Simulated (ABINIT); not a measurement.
**DyO: single point with PBE+U**

DyO:

```xyz
2
Lattice="3.0787 0.0000 0.0000 -1.5393 2.6662 0.0000 0.0000 0.0000 3.0046" Properties=species:S:1:pos:R:3 pbc="T T T"
Dy    0.0000    0.0000    0.0000
O     1.5393    0.8887    1.5023
```

The cell comes from a database or a generator and needn't be the stable form of this composition.

- Program: ABINIT 10.8.3 (patched build)
- Task: single point
- Functional: PBE
- Potentials or basis: unnamed-code PAW PBE default generated set, frozen core
- Cutoff: 435 eV
- k mesh: 7 × 7 × 6
- Occupations: gaussian, width 0.05 eV
- Spin: collinear spin, ferromagnetic start
- Starting moments: [5.0, 0.0] μB
- Hubbard terms: Dy f U = 3 eV, J = 0.5 eV
- Double counting (usepawu): 1
- Fine-grid cutoff: 870.764 eV

The pressure is 34.4 GPa. The band gap on the k mesh is none (metal or under the smearing width) and the net moment is 4.32 μB per cell. The site moments are Dy +4.34; O -0.02 μB.

Stress tensor (GPa, compression positive):
```
37.38  0.00  0.00
 0.00 37.38  0.00
 0.00  0.00 28.52
```

Levels at points of the mesh, in eV from the Fermi level:
Spin up:
```
           k point  band 13  band 14  band 15  band 16  band 17  band 18
(0.00, 0.00, 0.00)    -2.58    -2.24    -2.24    -1.70     1.53     4.56
(0.00, 0.00, 0.50)    -2.82    -2.14    -2.14     2.57     2.57     2.74
```
Spin down:
| k point | band 7 | band 8 | band 9 | band 10 | band 11 | band 12 | band 13 | band 14 | band 15 | band 16 |
| --- | --- | --- | --- | --- | --- | --- | --- | --- | --- | --- |
| (0.00, 0.00, 0.00) | -5.19 | -4.22 | -1.69 | -1.18 | -0.15 | -0.15 | 2.00 | 2.96 | 2.96 | 3.74 |
| (0.00, 0.00, 0.50) | -5.05 | -5.05 | -1.23 | 0.05 | 0.05 | 2.95 | 3.06 | 3.06 | 3.09 | 3.09 |

Eigenvalues of the final occupation matrices:
```
  site  spin  trace                         eigenvalues
atom 1     1   6.92  0.98 0.99 0.99 0.99 0.99 1.00 1.00
atom 1     2   2.62  0.00 0.01 0.01 0.01 0.83 0.83 0.92
```

Wall time 3.8 min on 1 thread of Arm Neoverse V2 (shared host), peak memory 0.31 GiB.

Caveat: the magnetic or orbital state may not be the lowest; the pressure on the cell as given is tens of GPa; spin-orbit coupling is left out, which moves the levels of the heavy elements; the atomic spheres overlap. The state reached can hang on the start; a lower one may exist.
